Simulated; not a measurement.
# Nb3Te8Mo: further runs on a relaxed guess, part 3 of 3

This session takes a relaxed cell of Nb3Te8Mo and sets out to see whether it has a gap, which orbitals make up the states near it and how charge is shared, tighten the relaxation, compute its phonons and repeat the electronic structure at other levels of theory.

DFT PBE, scalar-relativistic, plane waves, PAW. Earlier steps stand in the parts before.

### 6 Level of theory: r2SCAN

Contents of input.yaml:

```yaml
crystal:
  lattice:
    - [3.6555852111, 0.0, 0.0]
    - [-1.8277926056, 3.1658296585, 0.0]
    - [0.0, 0.0, 29.2752893855]
  atoms:
    - { symbol: Nb, position: [0.3333333333, 0.6666666667, 0.0] }
    - { symbol: Nb, position: [0.6666666667, 0.3333333333, 0.2513024757] }
    - { symbol: Nb, position: [0.6666666667, 0.3333333333, 0.7486975243] }
    - { symbol: Te, position: [0.3333333333, 0.6666666667, 0.1879036186] }
    - { symbol: Te, position: [0.3333333333, 0.6666666667, 0.6853680617] }
    - { symbol: Te, position: [0.6666666667, 0.3333333333, 0.9365897013] }
    - { symbol: Te, position: [0.6666666667, 0.3333333333, 0.4394681067] }
    - { symbol: Te, position: [0.3333333333, 0.6666666667, 0.3146319383] }
    - { symbol: Te, position: [0.3333333333, 0.6666666667, 0.8120963814] }
    - { symbol: Te, position: [0.6666666667, 0.3333333333, 0.0634102987] }
    - { symbol: Te, position: [0.6666666667, 0.3333333333, 0.5605318933] }
    - { symbol: Mo, position: [0.3333333333, 0.6666666667, 0.5] }
basis:
  ecutwfc: 500
kpoints:
  mp_grid: { grid: [12, 12, 2] }
  band_path:
    path:
      - [[0.0, 0.0, 0.0], [0.5, 0.0, 0.0], [0.33333333, 0.33333333, 0.0], [0.0, 0.0, 0.0], [0.0, 0.0, 0.5], [0.5, 0.0, 0.5], [0.33333333, 0.33333333, 0.5], [0.0, 0.0, 0.5]]
      - [[0.5, 0.0, 0.5], [0.5, 0.0, 0.0]]
      - [[0.33333333, 0.33333333, 0.5], [0.33333333, 0.33333333, 0.0]]
    npoints: 10
hamiltonian:
  xc: r2scan
scf:
  occupations: { method: gaussian, width: 0.1 }
  n_extra_bands: 30
output:
  forces: true
  stress: true
  eigenvalues: true
  populations: true
  dos: { projected: true, de: 0.02, nscf_kmesh: { grid: [15, 15, 3] } }
  bader: false
  write_density: true
  write_potential: true
  elf: true
  volumetric_format: npy
```

Run with:

```sh
dft run input.yaml --threads 4 --pin off --max-ram 8192MiB --backend cpu --events-out ev --progress --plain --runs-dir out
```

Standard output:

```text
Warning: RAYON_NUM_THREADS=4 ignored (pool sized by the plan → 4); use --threads N
scf.n_extra_bands = 30 over 91 filled bands (N_el = 181.0): the run solves 121 bands
Engine: dft, x86_64-unknown-linux-gnu
Pseudopotentials: kind: paw
Pseudopotential: Nb, paw, valence charge 13, recommended cutoff 500 eV (meta_gga), Nb.paw
Pseudopotential: Te, paw, valence charge 16, recommended cutoff 500 eV (meta_gga), Te.paw
Pseudopotential: Mo, paw, valence charge 14, recommended cutoff 500 eV (meta_gga), Mo.paw
Functional definition: r2SCAN
  parameter k0 = 0.174
  parameter k1 = 0.065
  parameter a1 = 4.9479
  exchange = r2scan_x(k0 = k0, k1 = k1, a1 = a1)
  correlation = r2scan_c
Crystal: 12 atoms, lattice volume = 338.802 Å³
Basis set: ecut = 500 eV, 8675 PW (Γ), exchange–correlation on 108×108×864 points (64 copies of the dense FFT grid, shifted against one another)
Bands: 121, of which v1, the nominal top of the filled ones, is band 91 counted from 1 (90 counted from 0)
Symmetry: 12 space group operations
Space group: P-6m2 (ITA 187), of the structure as read, at distance tolerance 7.0e-5 Å
k-points: 38 of 288 (time reversal used)
Non-local potential: Nb, projectors of the file, l = 0: 3, l = 1: 2, l = 2: 2, l = 3: 1
Non-local potential: Te, projectors of the file, l = 0: 2, l = 1: 2, l = 2: 2, l = 3: 2
Non-local potential: Mo, projectors of the file, l = 0: 3, l = 1: 2, l = 2: 2, l = 3: 1
PAW form: soft (Blöchl's): semilocal exchange-correlation on the pseudo side does not see the compensation charge
PAW frozen core: Nb, regenerated for the run's functional (the file was generated under x = pbe(κ = 0.804, μ = 0.2195149727645171), c = pbe(β = 0.06672455060314922))
PAW frozen core: Te, regenerated for the run's functional (the file was generated under x = pbe(κ = 0.804, μ = 0.2195149727645171), c = pbe(β = 0.06672455060314922))
PAW frozen core: Mo, regenerated for the run's functional (the file was generated under x = pbe(κ = 0.804, μ = 0.2195149727645171), c = pbe(β = 0.06672455060314922))
PAW one-centre angular grid: Nb, 590 points (default); XC on 160 Gauss nodes
PAW one-centre angular grid: Te, 590 points (default); XC on 160 Gauss nodes
PAW one-centre angular grid: Mo, 590 points (default); XC on 160 Gauss nodes
Initial density: superposition of atomic densities (neutral atoms: chi_scale 0, normalization atom), corrected by the library's trained network
Initial wavefunctions: pseudopotential atomic-orbital guess
Functional: x = r2scan, c = r2scan; τ floored in thin density (d = 2e-4 eV/Å³)
SCF iter   1: F=—  HF=-74622.643511 eV  |F-HF|=—  |Δ(HF+E_count)|=         —  Δρ=1.06e-2  dr2=1.39e0  dr2_τ=8.84e-2  ethr=1.77e-3  ⟨swp⟩=6.0  Hψ=17892  notcnv=0  defer=308
preconditioner: auto → LDOS  [metal: Δε(μ)=0.030 eV  Ē_g=9.054 eV  σ=0.100 eV  W_gap=0.16  n_scr=100 (ndim 8)  ℏωp=16.8 eV  f_vac=0.047  D(μ)=10.21/eV (n_scr^D=86)  β→1.0]
SCF iter   2: F=—  HF=-74622.796017 eV  |F-HF|=—  |Δ(HF+E_count)|=   1.53e-1  Δρ=1.33e-2  dr2=1.83e0  dr2_τ=1.03e-1  ethr=7.66e-4  ⟨swp⟩=2.9  Hψ=6702  notcnv=0  defer=884
SCF iter   3: F=—  HF=-74622.611787 eV  |F-HF|=—  |Δ(HF+E_count)|=   1.84e-1  Δρ=3.52e-3  dr2=5.34e-2  dr2_τ=1.84e-2  ethr=7.66e-4  ⟨swp⟩=2.7  Hψ=5105  notcnv=0  defer=871
SCF iter   4: F=—  HF=-74622.622842 eV  |F-HF|=—  |Δ(HF+E_count)|=   1.11e-2  Δρ=1.81e-3  dr2=1.23e-2  dr2_τ=2.51e-4  ethr=2.95e-5  ⟨swp⟩=1.1  Hψ=5288  notcnv=0  defer=870
SCF iter   5: F=—  HF=-74622.627166 eV  |F-HF|=—  |Δ(HF+E_count)|=   4.32e-3  Δρ=3.79e-4  dr2=5.50e-4  dr2_τ=1.90e-5  ethr=6.81e-6  ⟨swp⟩=2.0  Hψ=5141  notcnv=0  defer=870
SCF iter   6: F=—  HF=-74622.627476 eV  |F-HF|=—  |Δ(HF+E_count)|=   3.10e-4  Δρ=1.78e-4  dr2=1.28e-4  dr2_τ=5.26e-6  ethr=3.04e-7  ⟨swp⟩=2.0  Hψ=7016  notcnv=0  defer=870
SCF iter   7: F=—  HF=-74622.627574 eV  |F-HF|=—  |Δ(HF+E_count)|=   9.79e-5  Δρ=7.51e-5  dr2=3.27e-5  dr2_τ=9.83e-7  ethr=7.07e-8  ⟨swp⟩=2.0  Hψ=7182  notcnv=0  defer=870
SCF iter   8: F=—  HF=-74622.627822 eV  |F-HF|=—  |Δ(HF+E_count)|=   2.48e-4  Δρ=3.34e-5  dr2=6.25e-6  dr2_τ=1.54e-7  ethr=1.81e-8  ⟨swp⟩=2.0  Hψ=7196  notcnv=0  defer=870
SCF iter   9: F=—  HF=-74622.627830 eV  |F-HF|=—  |Δ(HF+E_count)|=   8.22e-6  Δρ=1.19e-5  dr2=7.64e-7  dr2_τ=1.56e-8  ethr=3.45e-9  ⟨swp⟩=2.0  Hψ=5793  notcnv=0  defer=870
SCF iter  10: F=-74622.627830 eV  HF=-74622.627830 eV  |F-HF|=3.52e-8  |Δ(HF+E_count)|=   6.88e-7  Δρ=3.89e-6  dr2=5.66e-8  dr2_τ=2.31e-9  ethr=5.52e-11  ⟨swp⟩=15.5  Hψ=40363  notcnv=0
SCF 1 converged in 10 iterations: F = -74622.627830 eV  dr2 = 5.66e-8
NSCF: frozen V_eff on 93 k-points
NSCF: frozen V_eff on 54 k-points
SCF converged after 10 iterations
Free energy (F): -74622.627830 eV
Harris-Foulkes:  -74622.627830 eV  (|F-HF|=3.52e-8)
Internal energy: -74622.575615 eV  (E = F + TS)
E sigma→0 (E₀):  -74622.601723 eV
Entropy (-TS):   -0.052215 eV (-4.351 meV/atom)
Fermi energy:    10.374196 eV
--- Per-component energies (eV) ---
  E_band       = -2679.843663
  E_kinetic    = 3058.966408
  E_local      = -15662.575608  (includes V_loc(G=0)·N_el)
  E_nonlocal   = -1979.079965
  E_hartree    = 8623.404279
  E_xc         = -1606.923013
  E_vxc        = -1854.729244  (∫ρ·V_xc dr)
  E_paw        = -49982.163463  (= ΣΔE_a)
  E_vpaw       = -3604.172400  (= ΣTr[D̂ρ^β])
  E_aug_tail   = -0.000275  (compensation charges beyond the density's cutoff)
  E_vtau       = 114.946467  (kinetic-family band-sum trace: ∫τ·v_τ [+ j·A + Jᵃ·Aᵃ] dr)
  E_ewald      = -17075.684326
  E_core_change = 1.480348  (= ΣΔE_core)
  E_smearing   = -0.052215  (= −TS)
  E_closure    = -0.000000  (closes the sum)
  Σ components = -74622.627830   (vs F -74622.627830, Δ=0.00e0)
--- Forces (eV/Å), atoms counted from 1 ---
  atom   1  Nb    -0.00000000     0.00000000     0.00000000
  atom   2  Nb     0.00000000     0.00000000     0.00989883
  atom   3  Nb     0.00000000    -0.00000000    -0.00989883
  atom   4  Te     0.00000000     0.00000000     0.18966651
  atom   5  Te     0.00000000     0.00000000     0.19755813
  atom   6  Te    -0.00000000    -0.00000000     0.19921088
  atom   7  Te    -0.00000000    -0.00000000     0.20425743
  atom   8  Te     0.00000000     0.00000000    -0.19755813
  atom   9  Te     0.00000000     0.00000000    -0.18966651
  atom  10  Te    -0.00000000    -0.00000000    -0.19921088
  atom  11  Te    -0.00000000    -0.00000000    -0.20425743
  atom  12  Mo    -0.00000000     0.00000000     0.00000000
  max |Σ_I F_I| component: 5.55e-17 eV/Å
--- Stress (GPa, compression-positive) ---
        0.100796       0.000000       0.000000
        0.000000       0.100796       0.000000
        0.000000       0.000000      -1.503336
  P = ⅓ Tr σ = -0.4339 GPa (-4.339 kbar)
--- Band table (eV; the first three rows and the last of 38) ---
  k-point 0: bands = ["-52.5965", "-46.4936", "-46.4909", "-46.4909", "-27.2496", "-27.2496", "-27.2309", "-27.2309", "-27.1836", "-27.1836", "-27.1708", "-27.1708", "-27.1570", "-27.1454", "-26.8251", "-26.8251", "-26.8251", "-26.8251", "-26.8152", "-26.8152", "-26.8119", "-26.8119", "-26.8066", "-26.8066", "-26.8066", "-26.8066", "-26.7804", "-26.7804", "-26.7804", "-26.7804", "-26.7699", "-26.7699", "-26.7660", "-26.7660", "-26.7636", "-26.7636", "-26.7608", "-26.7608", "-26.7608", "-26.7608", "-26.7541", "-26.7468", "-26.7428", "-26.7427", "-25.9485", "-25.8933", "-25.8933", "-21.8330", "-21.8324", "-21.8324", "-21.7926", "-21.7926", "-21.7896", "-21.7896", "-21.7896", "-21.7896", "-2.7096", "-2.3418", "-2.2952", "-2.1994", "-1.6607", "-1.4235", "-1.3396", "-1.2170", "4.9092", "5.3153", "5.4431", "5.9768", "7.7853", "8.2173", "8.2173", "8.6784", "8.7338", "9.0057", "9.0057", "9.0061", "9.0061", "9.0178", "9.0178", "9.0272", "9.0272", "9.8297", "9.8297", "9.8408", "9.8408", "9.8559", "9.8559", "9.9032", "9.9863", "10.6146", "10.9014", "11.0542", "13.0022", "13.0022", "13.2948", "13.2948", "13.4267", "13.4267", "13.4548", "13.4548", "13.4731", "13.4731", "13.6785", "13.6785", "13.7352", "13.7352", "13.7918", "13.7918", "16.0429", "16.3166", "16.3720", "16.5342", "17.8141", "18.2629", "18.3643", "18.4323", "18.5033", "18.5479", "18.7947", "19.3729", "19.3729"]
  k-point 1: bands = ["-52.5965", "-46.4936", "-46.4909", "-46.4909", "-27.2496", "-27.2496", "-27.2308", "-27.2308", "-27.1836", "-27.1836", "-27.1708", "-27.1708", "-27.1570", "-27.1454", "-26.8251", "-26.8251", "-26.8251", "-26.8251", "-26.8151", "-26.8151", "-26.8119", "-26.8119", "-26.8066", "-26.8066", "-26.8066", "-26.8066", "-26.7804", "-26.7804", "-26.7804", "-26.7804", "-26.7699", "-26.7699", "-26.7660", "-26.7660", "-26.7636", "-26.7636", "-26.7608", "-26.7608", "-26.7608", "-26.7608", "-26.7541", "-26.7468", "-26.7428", "-26.7427", "-25.9485", "-25.8933", "-25.8933", "-21.8330", "-21.8324", "-21.8324", "-21.7926", "-21.7926", "-21.7896", "-21.7896", "-21.7896", "-21.7896", "-2.7095", "-2.3516", "-2.2726", "-2.2140", "-1.6500", "-1.4551", "-1.3045", "-1.2295", "4.9437", "5.1612", "5.6954", "5.8260", "8.0780", "8.0839", "8.2173", "8.2173", "9.0036", "9.0036", "9.0094", "9.0094", "9.0162", "9.0162", "9.0276", "9.0276", "9.3359", "9.4281", "9.8296", "9.8296", "9.8409", "9.8409", "9.8558", "9.8558", "10.1988", "10.6058", "10.8835", "11.0613", "13.0022", "13.0022", "13.2948", "13.2948", "13.4294", "13.4294", "13.4466", "13.4466", "13.4794", "13.4794", "13.6744", "13.6744", "13.7404", "13.7404", "13.7899", "13.7899", "16.1128", "16.1795", "16.4556", "16.5160", "17.8865", "18.0256", "18.2960", "18.3996", "18.6751", "18.7318", "19.0839", "19.1101", "19.3747"]
  k-point 2: bands = ["-52.5961", "-46.4929", "-46.4902", "-46.4902", "-27.2485", "-27.2484", "-27.2323", "-27.2299", "-27.1842", "-27.1838", "-27.1726", "-27.1708", "-27.1566", "-27.1448", "-26.8251", "-26.8251", "-26.8241", "-26.8241", "-26.8149", "-26.8141", "-26.8122", "-26.8109", "-26.8067", "-26.8067", "-26.8056", "-26.8056", "-26.7808", "-26.7808", "-26.7806", "-26.7806", "-26.7701", "-26.7701", "-26.7667", "-26.7661", "-26.7632", "-26.7632", "-26.7612", "-26.7612", "-26.7609", "-26.7609", "-26.7536", "-26.7463", "-26.7422", "-26.7422", "-25.9440", "-25.9007", "-25.8944", "-21.8298", "-21.8292", "-21.8292", "-21.8030", "-21.8000", "-21.8000", "-21.7949", "-21.7919", "-21.7919", "-2.6215", "-2.2523", "-2.2064", "-2.1107", "-1.6001", "-1.3641", "-1.2812", "-1.1616", "5.0084", "5.4123", "5.5403", "6.0746", "7.7224", "8.0158", "8.2877", "8.4971", "8.5790", "8.7495", "8.7578", "8.7694", "8.9002", "9.0220", "9.0727", "9.0788", "9.0889", "9.4899", "9.6783", "9.6915", "9.7089", "9.7379", "9.7714", "9.9970", "10.1471", "10.5693", "10.8368", "10.9541", "12.7204", "12.9302", "13.0917", "13.1093", "13.2182", "13.2187", "13.2324", "13.3437", "13.3829", "13.3954", "13.4867", "13.5117", "13.5753", "13.5808", "13.6408", "13.6553", "16.4832", "16.7420", "16.8053", "16.9486", "17.8392", "18.3219", "18.3885", "18.7029", "18.9283", "18.9769", "19.1525", "19.2472", "19.4458"]
  k-point 37: bands = ["-52.5899", "-46.4816", "-46.4789", "-46.4789", "-27.2564", "-27.2351", "-27.2223", "-27.2217", "-27.2025", "-27.1864", "-27.1758", "-27.1747", "-27.1533", "-27.1360", "-26.8195", "-26.8195", "-26.8156", "-26.8156", "-26.8111", "-26.8050", "-26.8034", "-26.8031", "-26.7999", "-26.7999", "-26.7974", "-26.7974", "-26.7860", "-26.7860", "-26.7830", "-26.7830", "-26.7768", "-26.7723", "-26.7697", "-26.7694", "-26.7657", "-26.7656", "-26.7639", "-26.7639", "-26.7558", "-26.7558", "-26.7466", "-26.7379", "-26.7344", "-26.7344", "-25.9902", "-25.9398", "-25.8754", "-21.9124", "-21.9096", "-21.9096", "-21.8822", "-21.8792", "-21.8792", "-21.7791", "-21.7783", "-21.7783", "-0.6891", "-0.3139", "-0.2380", "-0.2380", "-0.2301", "-0.0418", "-0.0418", "-0.0362", "5.6911", "5.7736", "6.0468", "6.1111", "6.1557", "6.1979", "6.2093", "6.2168", "6.4036", "6.7033", "6.7943", "6.8599", "6.9582", "7.1043", "7.2657", "7.2670", "7.5828", "7.6018", "7.6994", "7.7019", "8.4895", "8.7238", "8.7333", "8.7458", "10.0987", "10.8413", "10.9032", "10.9590", "11.0467", "12.1747", "12.2503", "12.2522", "12.2561", "12.5444", "12.5930", "12.9805", "13.1499", "13.4912", "13.4976", "13.4994", "14.0085", "14.7221", "14.7444", "14.7477", "15.1377", "15.4368", "16.1180", "16.1769", "16.2512", "16.2660", "16.3111", "16.3346", "18.4111", "18.4386", "18.4634", "18.4877", "18.9528"]
--- Löwdin populations: 12 sites ---
  site symbol       q [e]
     0     Nb     12.8830
     1     Nb     12.8847
     2     Nb     12.8847
     3     Te     15.9665
     4     Te     15.9770
     5     Te     15.9658
     6     Te     15.9072
     7     Te     15.9770
     8     Te     15.9665
     9     Te     15.9658
    10     Te     15.9072
    11     Mo     13.9725
  spilling = 0.004101 (of n_electrons = 181.000000)
```

Run time: 7.9 min. Hardware: 4 threads of Intel Xeon at 2.50GHz (Skylake/Cascade Lake), shared host; peak memory 4 GiB.

Per atom:

| atom | Löwdin electrons |
| --- | --- |
| Nb1 | 12.88 |
| Nb2 | 12.88 |
| Nb3 | 12.88 |
| Te4 | 15.97 |
| Te5 | 15.98 |
| Te6 | 15.97 |
| Te7 | 15.91 |
| Te8 | 15.98 |
| Te9 | 15.97 |
| Te10 | 15.97 |
| Te11 | 15.91 |
| Mo12 | 13.97 |

The Löwdin counts miss 0.74 of the 181 electrons, which the atomic orbitals do not span, so they are no charges.

bands.tsv at the labelled points (eV, zero at the Fermi level; the bands nearest the Fermi level):

```tsv
point	band 86	band 87	band 88	band 89	band 90	band 91	band 92	band 93
Γ	-0.52	-0.52	-0.47	-0.39	0.24	0.53	0.68	2.63
M	-0.91	-0.49	-0.43	-0.41	-0.36	-0.35	-0.32	1.04
K	-1.69	-1.62	-1.61	-0.28	0.47	0.52	0.59	0.67
Γ	-0.52	-0.52	-0.47	-0.39	0.24	0.53	0.68	2.63
A	-0.53	-0.52	-0.52	-0.17	0.23	0.51	0.69	2.63
L	-0.91	-0.49	-0.42	-0.41	-0.36	-0.35	-0.32	1.04
H	-1.65	-1.64	-1.63	-0.28	0.47	0.53	0.58	0.67
A	-0.53	-0.52	-0.52	-0.17	0.23	0.51	0.69	2.63
L	-0.91	-0.49	-0.42	-0.41	-0.36	-0.35	-0.32	1.04
M	-0.91	-0.49	-0.43	-0.41	-0.36	-0.35	-0.32	1.04
H	-1.65	-1.64	-1.63	-0.28	0.47	0.53	0.58	0.67
K	-1.69	-1.62	-1.61	-0.28	0.47	0.52	0.59	0.67
```

States per cell in windows of 1 eV, from dos.tsv and pdos.tsv (zero at the Fermi level):

```
from  to  total  Nb 4d  Te 5p  Mo 4d
  -5  -4   9.64   1.53   6.69   0.60
  -4  -3   9.58   1.53   6.36   0.68
  -3  -2  10.24   2.35   6.21   1.18
  -2  -1  13.35   3.23   8.37   1.17
  -1   0   9.02   3.41   3.85   1.38
   0   1   3.11   2.07   0.66   0.24
   1   2   5.38   1.10   1.53   2.39
   2   3  15.50   8.56   4.95   0.90
   3   4   8.33   2.97   3.89   0.73
   4   5   3.92   1.16   1.21   0.06
   5   6   3.11   0.13   0.35   0.02
```

Below -5 eV lie 129 or so more states.

Density in a lattice plane of the grid's cell (edges 3.66 and 29.28 Å, at 0.667 of the third edge), which holds Nb and Te and Mo.

Ten even steps from ' ' (0.03 e/Å³) to '@' (10.14 e/Å³):
```
            
            
            
  ::@@::    
            
  ..##..    
            
            
            
  --**--    
            
            
            
  ..##..    
            
  ::@@::    
            
            
            
  --==--    
```
Columns run along the first of these edges and rows up along the second, over one cell in 6 and 20 even steps from the bottom left corner. Atoms in the plane (fractional): Nb at (0.33, 0.00), Te at (0.33, 0.19), Te at (0.33, 0.69), Te at (0.33, 0.31), Te at (0.33, 0.81), Mo at (0.33, 0.50).

ELF in the same plane.

Ten even steps from ' ' (0.02) to '@' (0.77):
```
%%==..==##**
**      **%%
**@@@@@@++  
%%==  ==##::
..::::::..::
%%==  ==##::
**@@%%@@**  
++      ++%%
##==::==##**
..@@==@@::--
##==::==##**
++      ++%%
**@@%%@@**  
%%==  ==##::
..::::::..::
%%==  ==##::
**@@@@@@++  
**      **%%
%%==..==##**
..@@..@@..--
```
Columns run along the first of these edges and rows up along the second, over one cell in 6 and 20 even steps from the bottom left corner. Atoms in the plane (fractional): Nb at (0.33, 0.00), Te at (0.33, 0.19), Te at (0.33, 0.69), Te at (0.33, 0.31), Te at (0.33, 0.81), Mo at (0.33, 0.50).

Both are smooth fields of the valence electrons: close to the nuclei they are not physical.

Outside the cores ELF peaks at 0.84 beside Te, off the lines to its neighbours, 1.3 Å from Te; 0.69 on the Te–Nb line, 1.3 Å from Te; 0.68 on the Te–Mo line, 1.3 Å from Te.

### 7 The levels side by side

| level | gap (eV) | pressure (GPa) | CPU time | against the first |
| --- | --- | --- | --- | --- |
| PBE | 0.00 | 0.0 | 19 min | × 1 |
| r2SCAN | 0.00 | -0.4 | 31 min | × 1.6 |

All at the geometry relaxed with the first.

### 8 Summary of results

What follows sums up all 3 parts.

| quantity | value |
| --- | --- |
| gap | none (metal) |
| states at the Fermi level | 10.55 per eV per cell |
| gap (r2SCAN) | none (metal) |
| states at the Fermi level (r2SCAN) | 9.67 per eV per cell |

There is no gap at this level. Of the projected weight within 0.25 eV of the Fermi level, the largest part is Nb 4d (65 %) and Te 5p (32 %). All levels find a metal. Spin-orbit coupling is left out, which matters for the bands of Te. Layers here are held mostly by dispersion, which this level lacks, so their spacing and the stiffness across them are unreliable there.
